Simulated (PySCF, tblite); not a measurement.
**C2H14B5N5OS, an adsorbate on a surface model (BN two rings, N edge): infrared bands, NMR shifts, interaction energy and core binding energies**

Wanted: the infrared bands, NMR shifts, interaction energy and core binding energies for `SN1BNB2NBNBN2B1` with `CCO`.

Programs: tblite 0.8.0 and PySCF 2.14.0. All values are calculated, for the isolated system unless a continuum is named. Atoms count from 0, parts from 1.

## (1) The system as given

28 atoms, charge 0, multiplicity 1; geometry: rigid parts in contact. Parts: 1 = atoms 0–18, `SN1BNB2NBNBN2B1`, charge 0; 2 = atoms 19–27, `CCO`, charge 0.

## (2) Search for minima with GFN2-xTB

Job settings and geometry (Å):

```
{"job": {"kind": "dock", "xc": "GFN2-xTB", "basis": "xTB"}, "charge": 0, "multiplicity": 1, "parts": [{"atoms": "0-18", "charge": 0, "multiplicity": 1}, {"atoms": "19-27", "charge": 0, "multiplicity": 1}]}
B     -1.960287     1.225711    -0.630117
N     -0.914530     1.546156     0.252650
B      0.166567     0.652564     0.536857
N      1.209119     1.006278     1.443654
B      2.283632     0.139080     1.737302
N      2.281768    -1.118790     1.078026
B      1.281250    -1.530895     0.169803
N      0.195653    -0.633765    -0.114586
B     -0.853437    -0.987899    -1.014725
N     -1.899034    -0.053696    -1.264071
S     -3.197394    -0.515751    -2.318013
H     -2.840582     1.965202    -0.854858
H     -0.927724     2.443885     0.712604
H      1.170008     1.909627     1.890819
H      3.134994     0.442497     2.485900
H      3.038069    -1.757399     1.269977
H      1.338528    -2.583416    -0.343666
H     -0.867377    -2.023587    -1.560825
H     -2.639222    -0.125800    -3.476730
C      0.135009    -3.957669     2.520193
C      0.133978    -2.952335     3.666944
O      1.414840    -2.432461     3.937063
H      0.430423    -3.475295     1.589298
H     -0.858483    -4.377941     2.392471
H      0.834420    -4.763133     2.730975
H     -0.180867    -3.435703     4.594513
H     -0.570044    -2.135900     3.445541
H      1.767006    -2.043487     3.128388
```

With the program's defaults for keys left out, this is: GFN2-xTB search for minima from random contacts, gas phase.

Launch:

```bash
$ OMP_NUM_THREADS=1 python cluster_run.py task.json out
```

One launch serves the whole session: the jobs run in the order shown.

Standard output:

```text
step      E/eV     max force
  0   -1084.59792    0.190
  1   -1084.59929    0.111
  2   -1084.60010    0.088
  3   -1084.60195    0.128
  4   -1084.60297    0.108
  5   -1084.60421    0.094
  6   -1084.60516    0.104
  7   -1084.60616    0.092
  8   -1084.60705    0.068
  9   -1084.60786    0.076
 10   -1084.60859    0.097
 11   -1084.60940    0.108
 12   -1084.61031    0.094
 13   -1084.61118    0.068
 14   -1084.61189    0.072
 15   -1084.61249    0.061
 16   -1084.61307    0.053
 17   -1084.61370    0.056
 18   -1084.61440    0.087
 19   -1084.61516    0.102
 20   -1084.61595    0.090
 21   -1084.61666    0.056
 22   -1084.61722    0.047
 23   -1084.61767    0.047
 24   -1084.61816    0.056
 25   -1084.61876    0.070
 26   -1084.61949    0.071
 27   -1084.62026    0.066
 28   -1084.62101    0.066
 29   -1084.62174    0.056
 30   -1084.62246    0.074
 31   -1084.62314    0.074
 32   -1084.62373    0.054
 33   -1084.62428    0.070
 34   -1084.62484    0.073
 35   -1084.62540    0.059
 36   -1084.62591    0.050
 37   -1084.62634    0.045
 38   -1084.62671    0.043
 39   -1084.62706    0.041
 40   -1084.62737    0.039
 41   -1084.62769    0.038
 42   -1084.62803    0.040
 43   -1084.62834    0.035
 44   -1084.62861    0.032
 45   -1084.62883    0.033
 46   -1084.62909    0.036
 47   -1084.62944    0.038
 48   -1084.62989    0.042
 49   -1084.63033    0.041
 50   -1084.63068    0.040
 51   -1084.63102    0.037
 52   -1084.63146    0.047
 53   -1084.63202    0.044
 54   -1084.63256    0.047
 55   -1084.63296    0.051
 56   -1084.63331    0.043
 57   -1084.63371    0.046
 58   -1084.63418    0.045
 59   -1084.63457    0.039
 60   -1084.63487    0.032
 61   -1084.63517    0.045
 62   -1084.63557    0.055
 63   -1084.63604    0.048
 64   -1084.63646    0.047
 65   -1084.63681    0.050
 66   -1084.63716    0.045
 67   -1084.63754    0.049
 68   -1084.63794    0.046
 69   -1084.63832    0.056
 70   -1084.63869    0.042
 71   -1084.63908    0.041
 72   -1084.63948    0.040
 73   -1084.63981    0.042
 74   -1084.64014    0.043
 75   -1084.64050    0.040
 76   -1084.64089    0.042
 77   -1084.64122    0.036
 78   -1084.64147    0.039
 79   -1084.64170    0.036
 80   -1084.64202    0.043
 81   -1084.64243    0.041
 82   -1084.64289    0.044
 83   -1084.64341    0.049
 84   -1084.64409    0.059
 85   -1084.64511    0.079
 86   -1084.64637    0.076
 87   -1084.64748    0.059
 88   -1084.64828    0.051
 89   -1084.64890    0.066
 90   -1084.64964    0.078
 91   -1084.65058    0.093
 92   -1084.65143    0.044
 93   -1084.65203    0.053
 94   -1084.65256    0.054
 95   -1084.65318    0.053
 96   -1084.65451    0.078
 97   -1084.65633    0.081
 98   -1084.65848    0.103
 99   -1084.66086    0.115
100   -1084.66324    0.110
101   -1084.66403    0.136
102   -1084.66723    0.111
103   -1084.66936    0.087
104   -1084.67199    0.073
105   -1084.67291    0.068
106   -1084.67423    0.060
107   -1084.67566    0.070
108   -1084.67685    0.059
109   -1084.67798    0.059
110   -1084.67957    0.073
111   -1084.68127    0.074
112   -1084.68268    0.067
113   -1084.68382    0.062
114   -1084.68478    0.061
115   -1084.68581    0.081
116   -1084.68697    0.073
117   -1084.68799    0.075
118   -1084.68879    0.079
119   -1084.68973    0.076
120   -1084.69118    0.062
121   -1084.69238    0.055
122   -1084.69342    0.048
123   -1084.69407    0.055
124   -1084.69462    0.053
125   -1084.69544    0.057
126   -1084.69662    0.083
127   -1084.69781    0.085
128   -1084.69879    0.064
129   -1084.69959    0.067
130   -1084.70043    0.056
131   -1084.70143    0.061
132   -1084.70246    0.074
133   -1084.70345    0.073
134   -1084.70446    0.061
135   -1084.70540    0.055
136   -1084.70618    0.054
137   -1084.70686    0.059
138   -1084.70760    0.064
139   -1084.70837    0.061
140   -1084.70899    0.045
141   -1084.70940    0.033
142   -1084.70971    0.040
143   -1084.71006    0.046
144   -1084.71047    0.046
145   -1084.71089    0.040
146   -1084.71123    0.040
147   -1084.71152    0.037
148   -1084.71187    0.036
149   -1084.71237    0.048
150   -1084.71280    0.044
151   -1084.71315    0.038
152   -1084.71341    0.043
153   -1084.71363    0.038
154   -1084.71384    0.032
155   -1084.71405    0.027
156   -1084.71423    0.026
157   -1084.71438    0.024
158   -1084.71449    0.024
159   -1084.71462    0.026
160   -1084.71479    0.036
161   -1084.71501    0.039
162   -1084.71525    0.034
163   -1084.71549    0.031
164   -1084.71573    0.030
165   -1084.71596    0.033
166   -1084.71616    0.026
167   -1084.71634    0.032
168   -1084.71650    0.034
169   -1084.71664    0.028
170   -1084.71678    0.027
171   -1084.71691    0.022
172   -1084.71705    0.029
173   -1084.71720    0.029
174   -1084.71737    0.024
175   -1084.71756    0.029
176   -1084.71774    0.028
177   -1084.71789    0.027
178   -1084.71799    0.019
179   -1084.71808    0.016
180   -1084.71815    0.017
181   -1084.71821    0.014

distinct minima (kcal/mol above the one taken): 0.00 4.04
by PBE0-D3(BJ)/def2-SVP single points: 0.00 3.52
binding energy -7.556 kcal/mol
```

Run time: 66 s. Hardware: 1 thread of Arm Neoverse V2, shared host.

Relaxation path:

```csv
step,energy from step 0 (eV),largest force (eV/Å)
0,0.0000,0.1894
7,-0.0082,0.0914
14,-0.0140,0.0726
21,-0.0187,0.0555
28,-0.0231,0.0662
35,-0.0275,0.0593
42,-0.0301,0.0401
49,-0.0324,0.0411
56,-0.0354,0.0426
63,-0.0381,0.0481
70,-0.0408,0.0418
77,-0.0433,0.0369
84,-0.0462,0.0583
91,-0.0527,0.0927
98,-0.0606,0.1030
105,-0.0750,0.0673
112,-0.0848,0.0670
119,-0.0918,0.0762
126,-0.0987,0.0830
133,-0.1055,0.0729
140,-0.1111,0.0457
147,-0.1136,0.0371
154,-0.1159,0.0315
161,-0.1171,0.0388
168,-0.1186,0.0347
175,-0.1196,0.0291
181,-0.1203,0.0135
```

Close pairs (by a distance rule), those that changed most:

| bond | before (Å) | after (Å) | change (Å) |
| --- | --- | --- | --- |
| B2–N7 | 1.442 | 1.445 | +0.002 |
| B4–N5 | 1.420 | 1.422 | +0.002 |
| B8–N9 | 1.424 | 1.422 | -0.002 |
| N7–B8 | 1.427 | 1.428 | +0.001 |
| N1–B2 | 1.431 | 1.430 | -0.001 |
| N5–B6 | 1.413 | 1.411 | -0.001 |
| B4–H14 | 1.174 | 1.172 | -0.001 |
| C20–H25 | 1.092 | 1.093 | +0.001 |

Contacts between the parts in the structure taken on (a selection, picked against the atoms' radii; other short pairs can be missing):

| atoms | distance (Å) | kind (by distance and angle) | angle (°) |
| --- | --- | --- | --- |
| B2···H27 | 2.42 | inside the van der Waals sum | – |

Minima and a leading contact of each: 0.00 kcal/mol, B2···H27 2.42 Å (inside the van der Waals sum); 4.04 kcal/mol, H27···S10 2.49 Å (hydrogen bond).

## (3) Infrared spectrum: GFN2-xTB

Job settings and geometry (Å):

```
{"job": {"kind": "ir", "xc": "GFN2-xTB", "basis": "xTB"}, "charge": 0, "multiplicity": 1, "parts": [{"atoms": "0-18", "charge": 0, "multiplicity": 1}, {"atoms": "19-27", "charge": 0, "multiplicity": 1}]}
B     -1.904010     0.434258     0.255211
N     -0.784074     0.948034     0.932552
B      0.517829     0.364033     0.840422
N      1.625211     0.867065     1.585405
B      2.900132     0.259518     1.558035
N      3.039376    -0.883363     0.723109
B      1.998146    -1.409138    -0.071682
N      0.703794    -0.786051    -0.013599
B     -0.404385    -1.296614    -0.756106
N     -1.681266    -0.689781    -0.600249
S     -3.042874    -1.399637    -1.409659
H     -2.974960     0.894672     0.369355
H     -0.910148     1.743741     1.539347
H      1.480641     1.670187     2.177577
H      3.798105     0.678696     2.184517
H      3.939279    -1.336122     0.683588
H      2.178342    -2.341386    -0.759138
H     -0.283654    -2.204227    -1.486046
H     -2.980879    -0.680771    -2.543545
C     -0.568314    -3.515777     2.085062
C     -0.746554    -2.278533     2.959049
O      0.477152    -1.663745     3.291852
H     -0.128802    -3.240551     1.127829
H     -1.532103    -3.984318     1.903837
H      0.085267    -4.230592     2.580135
H     -1.198802    -2.553461     3.915852
H     -1.409338    -1.562094     2.452358
H      0.913170    -1.377967     2.480321
```

Method: GFN2-xTB harmonic vibrations, gas phase.

Standard output:

```text
mode    cm-1     km/mol
  1      -2.7      1.97
  2      19.4      0.27
  3      26.2      0.63
  4      59.6      0.98
  5      78.7      0.52
  6      88.4     26.53
  7      95.7      1.86
  8      99.0      7.83
  9     131.9      1.28
 10     184.5      0.37
 11     194.9      1.18
 12     225.8      1.08
 13     245.4      0.19
 14     308.0      2.84
 15     320.0      1.32
 16     332.0      0.91
 17     360.2      0.20
 18     369.7      0.88
 19     388.3     55.11
 20     425.6      5.02
 21     433.9     68.84
 22     509.9      0.12
 23     549.3      9.32
 24     609.1     49.75
 25     662.2      0.10
 26     684.8      5.02
 27     695.8      1.23
 28     712.0     22.80
 29     734.4      0.58
 30     767.5     93.35
 31     787.5     75.80
 32     794.9      1.97
 33     812.1     21.45
 34     817.1    432.35
 35     832.8     11.06
 36     875.9     36.59
 37     933.2      5.71
 38     951.2      3.42
 39     977.5     10.28
 40     993.7      6.26
 41    1013.4      1.91
 42    1049.9      5.75
 43    1053.0     37.94
 44    1080.1      1.29
 45    1089.6     33.84
 46    1118.7      4.71
 47    1129.3     23.54
 48    1160.0      0.79
 49    1173.9      5.39
 50    1212.6     12.26
 51    1227.2      9.99
 52    1239.6      8.55
 53    1276.5     28.16
 54    1292.6     55.60
 55    1317.2      4.85
 56    1338.2    154.18
 57    1350.0      8.98
 58    1374.5    480.23
 59    1388.8    404.87
 60    1405.0      2.08
 61    1425.5   1644.01
 62    1480.0      6.32
 63    1486.5      3.75
 64    1494.4      4.78
 65    2327.9    193.39
 66    2610.0    222.13
 67    2613.8    143.20
 68    2626.1    215.28
 69    2632.6    125.74
 70    2877.3     65.19
 71    2971.5     28.54
 72    3033.0     29.64
 73    3038.2     24.40
 74    3044.3     24.08
 75    3459.7      1.51
 76    3465.9      2.23
 77    3469.0      0.52
 78    3532.2     51.91
```

It took 2.8 s on 1 thread of Arm Neoverse V2, shared host; peak memory 0.27 GiB.

The strongest bands and the atoms that carry them:

```
cm⁻¹  km/mol                               atoms
 817   432.4        H15 24 %, H14 22 %, H16 14 %
1374   480.2           N5 20 %, B8 15 %, B2 12 %
1389   404.9  B4 21 %, B0 17 %, N3 15 %, N1 12 %
1426  1644.0  B2 26 %, N3 15 %, B6 11 %, N1 11 %
2610   222.1                  H14 48 %, H16 41 %
2626   215.3                  H11 77 %, H17 14 %
```

Strongest bands of the parts alone (cm⁻¹, km/mol): part 1: 817 (419), 1393 (498), 1424 (1641); part 2: 342 (140), 1350 (63), 2866 (81).

On forming the cluster at 298.15 K and 1 atm (harmonic, kcal/mol): zero-point energy +0.59, all enthalpy terms beyond the electronic energy +0.71, −TΔS +11.74. 1 imaginary mode is left out of these sums, so they are rough.

(Continued in part 2 of 4.)
